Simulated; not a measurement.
# ScB: from a guess to a relaxed structure

The task: take a trial cell of ScB to zero force and stress.

Program: an electronic-structure code. Level of theory: DFT PBE, scalar-relativistic, plane waves, PAW. These are calculated values, not measurements.

**1. The starting structure**

It takes space group P4/mmm (No. 123, tetragonal). The conventional cell has a = 2.706 Å, b = 2.706 Å, c = 3.539 Å, α = 90.00°, β = 90.00°, γ = 90.00°. Sc (site symmetry 4/mmm) is surrounded by 8 B at 2.61 Å and 4 Sc at 2.71 Å. B (site symmetry 4/mmm) has 8 Sc at 2.61 Å as nearest neighbours.

Coordinates:

```
CELL_PARAMETERS angstrom
2.70630 0.00000 0.00000
0.00000 2.70630 0.00000
0.00000 0.00000 3.53916
ATOMIC_POSITIONS crystal
Sc 0.50000 0.50000 0.50000
B 0.00000 0.00000 0.00000
```

A structure generator made this guess: species swapped into a database cell of VRh (P4/mmm, No. 123), with Sc on the V sites and B on the Rh sites. Lengths come from tabulated atomic sizes and are only a guess.

**2. The guess as it stands, on a coarse mesh**

The input, input.yaml:

```yaml
crystal:
  lattice:
    - [2.70629747, 0.0, 0.0]
    - [0.0, 2.70629747, 0.0]
    - [0.0, 0.0, 3.53915578]
  atoms:
    - { symbol: Sc, position: [0.5, 0.5, 0.5] }
    - { symbol: B, position: [0.0, 0.0, 0.0] }
basis:
  ecutwfc: 420
kpoints:
  mp_grid: { grid: [6, 6, 6] }
hamiltonian:
  xc: pbe
scf:
  occupations: { method: gaussian, width: 0.1 }
  lower_state_search: "off"
output:
  forces: true
  stress: true
  eigenvalues: true
```

Run with:

```
> dft run input.yaml --threads 1 --pin off --max-ram 2048MiB --backend cpu --events-out ev --progress --plain --runs-dir out
```

Output, cut to the lines that bear on the results:

```text
Warning: RAYON_NUM_THREADS=1 ignored (pool sized by the plan → 1); use --threads N
[...]
Pseudopotentials: kind: paw
Pseudopotential: Sc, paw, valence charge 11, recommended cutoff 420 eV (normal), Sc.paw
Pseudopotential: B, paw, valence charge 3, recommended cutoff 420 eV (normal), B.paw
Functional definition: PBE
[...]
Crystal: 2 atoms, lattice volume = 25.921 Å³
Basis set: ecut = 420 eV, 519 PW (Γ), exchange–correlation on 40×40×48 points (8 copies of the dense FFT grid, shifted against one another)
Bands: 11, of which v1, the nominal top of the filled ones, is band 7 counted from 1 (6 counted from 0)
Symmetry: 16 space group operations
Space group: P4/mmm (ITA 123), of the structure as read, at distance tolerance 3.0e-5 Å
[...]
SCF converged after 6 iterations
Free energy (F): -2291.470139 eV
[...]
E sigma→0 (E₀):  -2291.466126 eV
Entropy (-TS):   -0.008025 eV (-4.013 meV/atom)
Fermi energy:    11.811397 eV
[...]
--- Forces (eV/Å), atoms counted from 1 ---
  atom   1  Sc     0.00000000     0.00000000     0.00000000
  atom   2  B     -0.00000000     0.00000000     0.00000000
[...]
--- Stress (GPa, compression-positive) ---
        4.655254       0.000000       0.000000
        0.000000       4.655254       0.000000
        0.000000       0.000000     -11.497171
  P = ⅓ Tr σ = -0.7289 GPa (-7.289 kbar)
--- Band table (eV; the first three rows and the last of 40) ---
  k-point 0: bands = ["-37.1899", "-15.7416", "-15.2864", "-15.2864", "2.2151", "10.9203", "11.3708", "11.9249", "15.9750", "15.9750", "16.5983"]
[...]
```

Wall time 0.58 s (1 thread of Intel Xeon 6975P-C (Granite Rapids), shared host); peak memory 0.34 GiB.

The probe gives pressure -0.7 GPa, largest force 0.00 eV/Å, gap on this mesh none (metal). The relaxation goes to the converged mesh at once.

**3. Full relaxation**

input.yaml, as its differences from that of step 2:

```diff
@@ -11,3 +11,3 @@
 kpoints:
-  mp_grid: { grid: [6, 6, 6] }
+  mp_grid: { grid: [20, 20, 16] }
 hamiltonian:
@@ -16,3 +16,2 @@
   occupations: { method: gaussian, width: 0.1 }
-  lower_state_search: "off"
 output:
@@ -21 +20,10 @@
   eigenvalues: true
+  write_density: true
+  write_potential: true
+  elf: true
+  volumetric_format: npy
+relax:
+  adjacent_minimum: "off"
+  f_tol: 0.01
+  max_steps: 80
+  cell: { stress_tol: 0.05 }
```

Run with:

```
> dft run input.yaml --threads 1 --pin off --max-ram 2048MiB --backend cpu --events-out ev --progress --plain --runs-dir out
```

Output:

```text
Warning: RAYON_NUM_THREADS=1 ignored (pool sized by the plan → 1); use --threads N
Engine: dft, x86_64-unknown-linux-gnu
[... 4 set-up lines as earlier in the session ...]
  parameter kappa = 0.804
  parameter beta = 0.06672455060314922
  exchange = pbe_x(kappa = kappa, mu = beta*pi^2/3)
  correlation = pbe_c(beta = beta)
Crystal: 2 atoms, lattice volume = 25.921 Å³
Basis set: ecut = 420 eV, 519 PW (Γ), exchange–correlation on 40×40×48 points (8 copies of the dense FFT grid, shifted against one another)
Bands: 11, of which v1, the nominal top of the filled ones, is band 7 counted from 1 (6 counted from 0)
[... 2 set-up lines as earlier in the session ...]
k-points: 594 of 6400
Non-local potential: Sc, projectors of the file, l = 0: 3, l = 1: 2, l = 2: 3, l = 3: 1
Non-local potential: B, projectors of the file, l = 0: 2, l = 1: 2, l = 2: 1
PAW form: soft (Blöchl's): semilocal exchange-correlation on the pseudo side does not see the compensation charge
PAW one-centre angular grid: Sc, 590 points (default); XC on 64 Gauss nodes
PAW one-centre angular grid: B, 110 points (default); XC on 64 Gauss nodes
Initial density: superposition of atomic densities (neutral atoms: chi_scale 0, normalization atom), corrected by the library's trained network
Initial wavefunctions: pseudopotential atomic-orbital guess
Functional: x = pbe(κ = 0.804, μ = 0.2195149727645171), c = pbe(β = 0.06672455060314922)
SCF iter   1: F=—  HF=-2291.468644 eV  |F-HF|=—  |Δ(HF+E_count)|=         —  Δρ=6.79e-3  dr2=1.33e-2  ethr=1.77e-3  ⟨swp⟩=4.0  Hψ=32194  notcnv=0
preconditioner: auto → none  [metal: Δε(μ)=0.003 eV  Ē_g=6.272 eV  σ=0.100 eV  W_gap=0.02  n_scr=6 (ndim 8)  ℏωp=17.9 eV  f_vac=0.000  D(μ)=0.96/eV (n_scr^D=6)  sad-step TF]
SCF iter   2: F=—  HF=-2291.466874 eV  |F-HF|=—  |Δ(HF+E_count)|=   1.77e-3  Δρ=3.98e-3  dr2=5.29e-3  ethr=9.50e-5  ⟨swp⟩=1.0  Hψ=11287  notcnv=0
SCF iter   3: F=—  HF=-2291.465938 eV  |F-HF|=—  |Δ(HF+E_count)|=   9.36e-4  Δρ=2.99e-4  dr2=6.80e-6  ethr=3.78e-5  ⟨swp⟩=2.1  Hψ=7799  notcnv=0
SCF iter   4: F=—  HF=-2291.465934 eV  |F-HF|=—  |Δ(HF+E_count)|=   3.77e-6  Δρ=3.99e-5  dr2=2.56e-7  ethr=4.86e-8  ⟨swp⟩=2.3  Hψ=10554  notcnv=0
iter 5 did not close the SCF: its close was put off for the readings that it lacked (scf_convergence_deferred on its scf_iter line)
SCF iter   5: F=-2291.465934 eV  HF=-2291.465934 eV  |F-HF|=1.27e-8  |Δ(HF+E_count)|=   3.92e-8  Δρ=9.38e-6  dr2=1.95e-8  ethr=1.83e-9  ⟨swp⟩=2.0  Hψ=10335  notcnv=0
SCF iter   6: F=-2291.465934 eV  HF=-2291.465934 eV  |F-HF|=4.68e-11  |Δ(HF+E_count)|=   7.01e-9  Δρ=1.35e-6  dr2=2.19e-10  ethr=1.39e-10  ⟨swp⟩=4.1  Hψ=31569  notcnv=0
the search or the solves at the SCF's close seem to have found levels that the self-consistency loop had missed (the run counts 3). By its estimate they hold under 1e-12 electrons; where the run keeps them, the occupations were computed again with them
SCF 1 converged in 6 iterations: F = -2291.465934 eV  dr2 = 2.19e-10
relax step   1: F+E_penalty+E_count = -2291.46593446 eV  Δ(F+E_penalty+E_count) = +0.000e0 eV  max|allowed force component| = 2.065e-29 eV/Å  Δτ_max = 0.0000 Å  P = -0.790 GPa  Ω = 25.921 Å³  (6 SCF iters, dr2 threshold 1.00e-7 eV, accepted)
Crystal: 2 atoms, lattice volume = 25.674 Å³
Initial density: handed on by an earlier stage of this run
Initial wavefunctions: those handed on with the density
iter 1 solved again at ethr=1.63e-4 eV; its pass at ethr=3.10e-3 eV (dr2=2.28e-2 eV) is discarded
SCF iter   1: F=—  HF=-2291.598289 eV  |F-HF|=—  |Δ(HF+E_count)|=         —  Δρ=7.37e-3  dr2=2.30e-2  ethr=1.63e-4  ⟨swp⟩=1.0  Hψ=47877  notcnv=0
preconditioner: auto → none  [metal: Δε(μ)=0.005 eV  Ē_g=6.402 eV  σ=0.100 eV  W_gap=0.03  n_scr=6 (ndim 8)  ℏωp=18.0 eV  f_vac=0.000  D(μ)=0.74/eV (n_scr^D=6)]
SCF iter   2: F=—  HF=-2291.592568 eV  |F-HF|=—  |Δ(HF+E_count)|=   5.72e-3  Δρ=1.84e-3  dr2=6.34e-4  ethr=1.63e-4  ⟨swp⟩=2.1  Hψ=8308  notcnv=0
SCF iter   3: F=—  HF=-2291.592563 eV  |F-HF|=—  |Δ(HF+E_count)|=   4.88e-6  Δρ=6.69e-4  dr2=5.82e-5  ethr=4.53e-6  ⟨swp⟩=1.9  Hψ=7670  notcnv=0
SCF iter   4: F=—  HF=-2291.592542 eV  |F-HF|=—  |Δ(HF+E_count)|=   2.09e-5  Δρ=2.48e-5  dr2=8.01e-8  ethr=4.16e-7  ⟨swp⟩=1.0  Hψ=6551  notcnv=0
iter 5 did not close the SCF: its close was put off for the readings that it lacked (scf_convergence_deferred on its scf_iter line)
SCF iter   5: F=-2291.592542 eV  HF=-2291.592542 eV  |F-HF|=2.72e-10  |Δ(HF+E_count)|=   2.75e-8  Δρ=4.16e-6  dr2=2.58e-9  ethr=5.72e-10  ⟨swp⟩=2.3  Hψ=10284  notcnv=0
SCF iter   6: F=-2291.592542 eV  HF=-2291.592542 eV  |F-HF|=7.28e-11  |Δ(HF+E_count)|=  8.07e-10  Δρ=9.65e-7  dr2=8.76e-11  ethr=1.84e-11  ⟨swp⟩=3.8  Hψ=29169  notcnv=0
the search or the solves at the SCF's close seem to have found levels that the self-consistency loop had missed (the run counts 2). By its estimate they hold under 1e-12 electrons; where the run keeps them, the occupations were computed again with them
SCF 2 converged in 6 iterations: F = -2291.592542 eV  dr2 = 8.76e-11
relax step   2: F+E_penalty+E_count = -2291.59254244 eV  Δ(F+E_penalty+E_count) = -1.266e-1 eV  max|allowed force component| = 4.906e-30 eV/Å  Δτ_max = 0.0000 Å  P = +0.903 GPa  Ω = 25.674 Å³  energy of the carried Pulay correction = +2.707e-4 eV  (6 SCF iters, dr2 threshold 2.00e-7 eV, accepted)
Crystal: 2 atoms, lattice volume = 25.743 Å³
Basis set: ecut = 420 eV, 495 PW (Γ), exchange–correlation on 40×40×48 points (8 copies of the dense FFT grid, shifted against one another)
iter 1 solved again at ethr=1.17e-4 eV; its pass at ethr=3.10e-3 eV (dr2=1.64e-2 eV) is discarded
SCF iter   1: F=—  HF=-2291.667856 eV  |F-HF|=—  |Δ(HF+E_count)|=         —  Δρ=7.69e-3  dr2=1.65e-2  ethr=1.17e-4  ⟨swp⟩=1.0  Hψ=47923  notcnv=0
preconditioner: auto → none  [metal: Δε(μ)=0.004 eV  Ē_g=6.352 eV  σ=0.100 eV  W_gap=0.02  n_scr=6 (ndim 8)  ℏωp=17.9 eV  f_vac=0.000  D(μ)=0.49/eV (n_scr^D=0)]
SCF iter   2: F=—  HF=-2291.662977 eV  |F-HF|=—  |Δ(HF+E_count)|=   4.88e-3  Δρ=2.84e-3  dr2=1.29e-3  ethr=1.17e-4  ⟨swp⟩=2.1  Hψ=7934  notcnv=0
SCF iter   3: F=—  HF=-2291.662871 eV  |F-HF|=—  |Δ(HF+E_count)|=   1.06e-4  Δρ=6.93e-4  dr2=5.57e-5  ethr=9.22e-6  ⟨swp⟩=2.1  Hψ=7849  notcnv=0
SCF iter   4: F=—  HF=-2291.662844 eV  |F-HF|=—  |Δ(HF+E_count)|=   2.71e-5  Δρ=6.79e-5  dr2=6.16e-7  ethr=3.98e-7  ⟨swp⟩=1.0  Hψ=6542  notcnv=0
iter 5 did not close the SCF: its close was put off for the readings that it lacked (scf_convergence_deferred on its scf_iter line)
SCF iter   5: F=-2291.662844 eV  HF=-2291.662844 eV  |F-HF|=1.19e-9  |Δ(HF+E_count)|=   1.87e-7  Δρ=4.82e-6  dr2=2.91e-9  ethr=4.40e-9  ⟨swp⟩=2.2  Hψ=7919  notcnv=0
SCF iter   6: F=-2291.662844 eV  HF=-2291.662844 eV  |F-HF|=3.23e-11  |Δ(HF+E_count)|=   2.15e-9  Δρ=6.83e-7  dr2=5.71e-11  ethr=2.08e-11  ⟨swp⟩=3.9  Hψ=29443  notcnv=0
the search or the solves at the SCF's close seem to have found levels that the self-consistency loop had missed (the run counts 1). By its estimate they hold under 1e-12 electrons; where the run keeps them, the occupations were computed again with them
SCF 3 converged in 6 iterations: F = -2291.662844 eV  dr2 = 5.71e-11
relax step   3: F+E_penalty+E_count = -2291.66284391 eV  Δ(F+E_penalty+E_count) = -7.030e-2 eV  max|allowed force component| = 1.282e-29 eV/Å  Δτ_max = 0.0000 Å  P = +1.071 GPa  Ω = 25.743 Å³  energy of the carried Pulay correction = +3.330e-4 eV  (6 SCF iters, dr2 threshold 2.00e-7 eV, accepted)
[... from here on, the SCF cycles and remarks between the steps are left out ...]
relax step   4: F+E_penalty+E_count = -2291.68224410 eV  Δ(F+E_penalty+E_count) = -1.940e-2 eV  max|allowed force component| = 5.916e-31 eV/Å  Δτ_max = 0.0000 Å  P = +0.117 GPa  Ω = 25.981 Å³  energy of the carried Pulay correction = +2.452e-4 eV  (6 SCF iters, dr2 threshold 2.00e-7 eV, accepted)
relax step   5: F+E_penalty+E_count = -2291.68738139 eV  Δ(F+E_penalty+E_count) = -5.137e-3 eV  max|allowed force component| = 1.109e-29 eV/Å  Δτ_max = 0.0000 Å  P = +0.133 GPa  Ω = 25.996 Å³  energy of the carried Pulay correction = +2.782e-4 eV  (6 SCF iters, dr2 threshold 2.00e-7 eV, accepted)
relax step   6: F+E_penalty+E_count = -2291.67066130 eV  Δ(F+E_penalty+E_count) = +1.672e-2 eV  max|allowed force component| = 1.627e-30 eV/Å  Δτ_max = 0.0000 Å  P = +0.086 GPa  Ω = 25.972 Å³  energy of the carried Pulay correction = +4.056e-4 eV  (6 SCF iters, dr2 threshold 2.00e-7 eV, rejected (line search))
relax step   7: F+E_penalty+E_count = -2291.68906265 eV  Δ(F+E_penalty+E_count) = -1.681e-3 eV  max|allowed force component| = 4.782e-30 eV/Å  Δτ_max = 0.0000 Å  P = -0.089 GPa  Ω = 26.047 Å³  energy of the carried Pulay correction = +2.636e-4 eV  (6 SCF iters, accepted)
relax step   8: F+E_penalty+E_count = -2291.68919196 eV  Δ(F+E_penalty+E_count) = -1.293e-4 eV  max|allowed force component| = 1.450e-29 eV/Å  Δτ_max = 0.0000 Å  P = +0.093 GPa  Ω = 26.005 Å³  energy of the carried Pulay correction = +3.084e-4 eV  (6 SCF iters, dr2 threshold 2.00e-7 eV, accepted)
relax step   9: F+E_penalty+E_count = -2291.68931409 eV  Δ(F+E_penalty+E_count) = -1.221e-4 eV  max|allowed force component| = 4.832e-30 eV/Å  Δτ_max = 0.0000 Å  P = -0.006 GPa  Ω = 26.028 Å³  energy of the carried Pulay correction = +2.870e-4 eV  (6 SCF iters, dr2 threshold 2.00e-7 eV, accepted)
relax step  10: F+E_penalty+E_count = -2291.69268907 eV  Δ(F+E_penalty+E_count) = -3.375e-3 eV  max|allowed force component| = 1.124e-29 eV/Å  Δτ_max = 0.0000 Å  P = +0.106 GPa  Ω = 26.028 Å³  stress off target by 1.76e-1 GPa  SCF on the basis re-selected at this cell (its energy is not comparable with the rows above)  (6 SCF iters)
relax step  11: F+E_penalty+E_count = -2291.69271036 eV  Δ(F+E_penalty+E_count) = -2.129e-5 eV  max|allowed force component| = 8.086e-30 eV/Å  Δτ_max = 0.0000 Å  P = +0.002 GPa  Ω = 26.050 Å³  energy of the carried Pulay correction = -1.546e-5 eV  (6 SCF iters, accepted)
iter 1 solved again at ethr=1.28e-8 eV; its pass at ethr=3.10e-3 eV (dr2=1.79e-6 eV) is discarded
SCF iter   1: F=—  HF=-2291.692727 eV  |F-HF|=—  |Δ(HF+E_count)|=         —  Δρ=7.37e-6  dr2=7.10e-10  ethr=1.28e-8  ⟨swp⟩=3.2  Hψ=49083  notcnv=0
SCF iter   2: F=—  HF=-2291.692722 eV  |F-HF|=—  |Δ(HF+E_count)|=   5.17e-6  Δρ=3.65e-6  dr2=1.73e-10  ethr=5.07e-12  ⟨swp⟩=2.0  Hψ=10738  notcnv=0
SCF iter   3: F=—  HF=-2291.692722 eV  |F-HF|=—  |Δ(HF+E_count)|=   8.15e-9  Δρ=6.74e-7  dr2=2.20e-11  ethr=1.23e-12  ⟨swp⟩=2.0  Hψ=8370  notcnv=0
iter 4 did not close the SCF: its close was put off for the readings that it lacked (scf_convergence_deferred on its scf_iter line)
SCF iter   4: F=-2291.692722 eV  HF=-2291.692722 eV  |F-HF|=2.73e-12  |Δ(HF+E_count)|=  2.48e-10  Δρ=1.30e-7  dr2=1.28e-12  ethr=1.00e-12  ⟨swp⟩=1.0  Hψ=6534  notcnv=0
iter 5 did not close the SCF: its close was put off for the readings that it lacked (scf_convergence_deferred on its scf_iter line)
SCF iter   5: F=-2291.692722 eV  HF=-2291.692722 eV  |F-HF|=4.55e-13  |Δ(HF+E_count)|=  3.18e-12  Δρ=4.46e-8  dr2=1.21e-13  ethr=1.00e-12  ⟨swp⟩=1.0  Hψ=6534  notcnv=0
iter 6 did not close the SCF: its close was put off for the readings that it lacked (scf_convergence_deferred on its scf_iter line)
SCF iter   6: F=-2291.692722 eV  HF=-2291.692722 eV  |F-HF|=4.55e-13  |Δ(HF+E_count)|=    0.00e0  Δρ=7.92e-9  dr2=2.97e-15  ethr=1.00e-12  ⟨swp⟩=1.0  Hψ=6534  notcnv=0
iter 7 did not close the SCF: its close was put off for the readings that it lacked (scf_convergence_deferred on its scf_iter line)
SCF iter   7: F=-2291.692722 eV  HF=-2291.692722 eV  |F-HF|=0.00e0  |Δ(HF+E_count)|=    0.00e0  Δρ=2.68e-9  dr2=3.90e-16  ethr=1.00e-12  ⟨swp⟩=1.0  Hψ=6534  notcnv=0
SCF iter   8: F=-2291.692722 eV  HF=-2291.692722 eV  |F-HF|=0.00e0  |Δ(HF+E_count)|=  4.55e-13  Δρ=6.83e-10  dr2=2.38e-17  ethr=1.00e-12  ⟨swp⟩=1.1  Hψ=15484  notcnv=0
SCF 12 converged in 8 iterations: F = -2291.692722 eV  dr2 = 2.38e-17
relax step  12: F+E_penalty+E_count = -2291.69272156 eV  Δ(F+E_penalty+E_count) = -1.120e-5 eV  max|allowed force component| = 7.987e-30 eV/Å  Δτ_max = 0.0000 Å  P = +0.002 GPa  Ω = 26.050 Å³  stress off target by 2.64e-3 GPa  SCF on the basis re-selected at this cell (its energy is not comparable with the rows above)  (8 SCF iters)
basis re-selected at this cell: Δ(F+E_penalty+E_count) = -1.120e-5 eV, ΔP = -0.000 GPa vs the last step (what re-selecting the basis moved, of the pressure what is left beyond the Pulay correction that the steps carried, after the strain that the cell walked since its last selection, with what the two solves' SCF thresholds leave and, on support functions, any second-order correction that the steps lacked; it is no measure of the basis error at this ecutwfc). This SCF's stress stands 2.64e-3 GPa from its target on what of the cell is left free (relax.cell.stress_tol is 5.00e-2 GPa) and its largest allowed force component is 7.99e-30 eV/Å (relax.f_tol is 1.00e-2 eV/Å): within both
SCF converged after 8 iterations
Free energy (F): -2291.692722 eV
Harris-Foulkes:  -2291.692722 eV  (|F-HF|=0.00e0)
Internal energy: -2291.690302 eV  (E = F + TS)
E sigma→0 (E₀):  -2291.691512 eV
Entropy (-TS):   -0.002420 eV (-1.210 meV/atom)
Fermi energy:    11.931884 eV
--- Per-component energies (eV) ---
  E_band       = -119.320805
  E_kinetic    = 307.532018
  E_local      = -762.828836  (includes V_loc(G=0)·N_el)
  E_nonlocal   = 94.983503
  E_hartree    = 263.656594
  E_xc         = -136.586614
  E_vxc        = -167.565526  (∫ρ·V_xc dr)
  E_paw        = -1034.045914  (= ΣΔE_a)
  E_vpaw       = -118.755159  (= ΣTr[D̂ρ^β])
  E_aug_tail   = 0.000007  (compensation charges beyond the density's cutoff)
  E_ewald      = -1024.401059
  E_smearing   = -0.002420  (= −TS)
  E_closure    = -0.000000  (closes the sum)
  Σ components = -2291.692722   (vs F -2291.692722, Δ=0.00e0)
--- Forces (eV/Å), atoms counted from 1 ---
  atom   1  Sc     0.00000000     0.00000000     0.00000000
  atom   2  B     -0.00000000    -0.00000000     0.00000000
  max |Σ_I F_I| component: 1.56e-29 eV/Å
--- Stress (GPa, compression-positive) ---
        0.002234       0.000000       0.000000
        0.000000       0.002234       0.000000
        0.000000       0.000000       0.002642
  P = ⅓ Tr σ = 0.0024 GPa (0.024 kbar)
--- Band table (eV; the first three rows and the last of 594) ---
  k-point 0: bands = ["-37.1329", "-15.5291", "-15.5251", "-15.5251", "2.2216", "11.4498", "11.4514", "14.6222", "14.6628", "14.6628", "16.0046"]
  k-point 1: bands = ["-37.1304", "-15.5520", "-15.5230", "-15.5230", "2.2902", "11.3659", "11.4810", "14.4444", "14.4444", "14.5986", "16.0251"]
  k-point 2: bands = ["-37.1232", "-15.6167", "-15.5169", "-15.5169", "2.4927", "11.0748", "11.5669", "14.0139", "14.0139", "14.6181", "16.0493"]
  k-point 593: bands = ["-36.9387", "-15.9191", "-15.9191", "-15.9124", "8.2324", "8.2328", "8.2328", "9.4413", "17.2771", "17.2898", "18.9836"]
--- Relaxed structure (10 steps of the walk, 9 accepted, 2 SCFs on fresh bases) ---
  F+E_penalty+E_count = -2291.69272156 eV   max|allowed force component| = 7.987e-30 eV/Å   (the final SCF, on the basis selected at the relaxed cell)
  cell:  # Å, volume = 26.0496 Å³
    - [2.9622562839855777, 2.025335352722591e-33, 0.0]
    - [2.025335352722591e-33, 2.9622562839855777, 0.0]
    - [0.0, 0.0, 2.968630383622814]
  atoms:
    - { symbol: Sc, position: [0.5, 0.5, 0.5] }
    - { symbol: B, position: [-4.1698098206085076e-35, 5.55974642747801e-37, 0.0] }
```

Wall time 69 s (1 thread of Intel Xeon 6975P-C (Granite Rapids), shared host); peak memory 0.55 GiB.

Relaxation path:

| step | E - E(step 1) (eV/cell) | largest force component (eV/Å) | pressure (GPa) | volume (Å³) |
| --- | --- | --- | --- | --- |
| 1 | 0.0000 | 0.0000 | -0.79 | 25.92 |
| 2 | -0.1266 | 0.0000 | 0.90 | 25.67 |
| 3 | -0.1969 | 0.0000 | 1.07 | 25.74 |
| 4 | -0.2163 | 0.0000 | 0.12 | 25.98 |
| 5 | -0.2214 | 0.0000 | 0.13 | 26.00 |
| 6 | -0.2047 | 0.0000 | 0.09 | 25.97 |
| 7 | -0.2231 | 0.0000 | -0.09 | 26.05 |
| 8 | -0.2233 | 0.0000 | 0.09 | 26.01 |
| 9 | -0.2234 | 0.0000 | -0.01 | 26.03 |
| 10 | -0.2268 | 0.0000 | 0.11 | 26.03 |
| 11 | -0.2268 | 0.0000 | 0.00 | 26.05 |
| 12 | -0.2268 | 0.0000 | 0.00 | 26.05 |

Step 1 is the start. Steps 10, 12 each repeat the geometry before them on a plane-wave basis chosen anew, so the energy can jump there without any move. Step 6 was tried and not accepted.

|  | before | after | change |
| --- | --- | --- | --- |
| a (Å) | 2.706 | 2.962 | +9.5 % |
| b (Å) | 2.706 | 2.962 | +9.5 % |
| c (Å) | 3.539 | 2.969 | -16.1 % |
| volume (Å³/atom) | 12.96 | 13.02 | +0.5 % |
| shortest distance (Å) | 2.606 | 2.567 | -1.5 % |
| space group (0.01 Å) | P4/mmm | Pm-3m | changed |

Forces and stress were held to the start's 16 operations: a distortion of lower symmetry was not tested.

Density in a lattice plane of the grid's cell (edges 2.96 and 2.97 Å, at 0.000 of the third edge), which holds B.

Values in e/Å³, 12 rows by 12 columns:
```
0.45 0.56 0.59 0.46 0.31 0.23 0.21 0.23 0.31 0.46 0.59 0.56
0.60 0.59 0.51 0.38 0.27 0.21 0.19 0.21 0.27 0.38 0.51 0.59
0.49 0.46 0.38 0.30 0.22 0.18 0.17 0.18 0.22 0.30 0.38 0.46
0.33 0.31 0.27 0.22 0.18 0.16 0.15 0.16 0.18 0.22 0.27 0.31
0.24 0.23 0.21 0.18 0.16 0.14 0.13 0.14 0.16 0.18 0.21 0.23
0.22 0.21 0.19 0.17 0.15 0.13 0.13 0.13 0.15 0.17 0.19 0.21
0.24 0.23 0.21 0.18 0.16 0.14 0.13 0.14 0.16 0.18 0.21 0.23
0.33 0.31 0.27 0.22 0.18 0.16 0.15 0.16 0.18 0.22 0.27 0.31
0.49 0.46 0.38 0.30 0.22 0.18 0.17 0.18 0.22 0.30 0.38 0.46
0.60 0.59 0.51 0.38 0.27 0.21 0.19 0.21 0.27 0.38 0.51 0.59
0.45 0.56 0.59 0.46 0.31 0.23 0.21 0.23 0.31 0.46 0.59 0.56
0.24 0.45 0.60 0.49 0.33 0.24 0.22 0.24 0.33 0.49 0.60 0.45
```
Columns run along the first of these edges and rows up along the second, over one cell in 12 and 12 even steps from the bottom left corner. Atoms in the plane (fractional): B at (1.00, 0.00).

ELF in the same plane.

Values, 12 rows by 12 columns:
```
0.07 0.20 0.53 0.74 0.73 0.63 0.57 0.63 0.73 0.74 0.53 0.20
0.43 0.54 0.69 0.74 0.67 0.55 0.49 0.55 0.67 0.74 0.69 0.54
0.73 0.74 0.74 0.68 0.55 0.40 0.35 0.40 0.55 0.68 0.74 0.74
0.75 0.73 0.67 0.55 0.37 0.24 0.20 0.24 0.37 0.55 0.67 0.73
0.66 0.63 0.55 0.40 0.24 0.15 0.11 0.15 0.24 0.40 0.55 0.63
0.60 0.57 0.49 0.35 0.20 0.11 0.09 0.11 0.20 0.35 0.49 0.57
0.66 0.63 0.55 0.40 0.24 0.15 0.11 0.15 0.24 0.40 0.55 0.63
0.75 0.73 0.67 0.55 0.37 0.24 0.20 0.24 0.37 0.55 0.67 0.73
0.73 0.74 0.74 0.68 0.55 0.40 0.35 0.40 0.55 0.68 0.74 0.74
0.43 0.54 0.69 0.74 0.67 0.55 0.49 0.55 0.67 0.74 0.69 0.54
0.07 0.20 0.53 0.74 0.73 0.63 0.57 0.63 0.73 0.74 0.53 0.20
0.02 0.07 0.43 0.73 0.75 0.66 0.60 0.66 0.75 0.73 0.43 0.07
```
Columns run along the first of these edges and rows up along the second, over one cell in 12 and 12 even steps from the bottom left corner. Atoms in the plane (fractional): B at (1.00, 0.00).

Both are smooth fields of the valence electrons: close to the nuclei they are not physical.

Maxima of ELF outside the ion cores: 0.77 in the shell around B, 0.8 Å from B.

(Continued in part 2 of 2.)
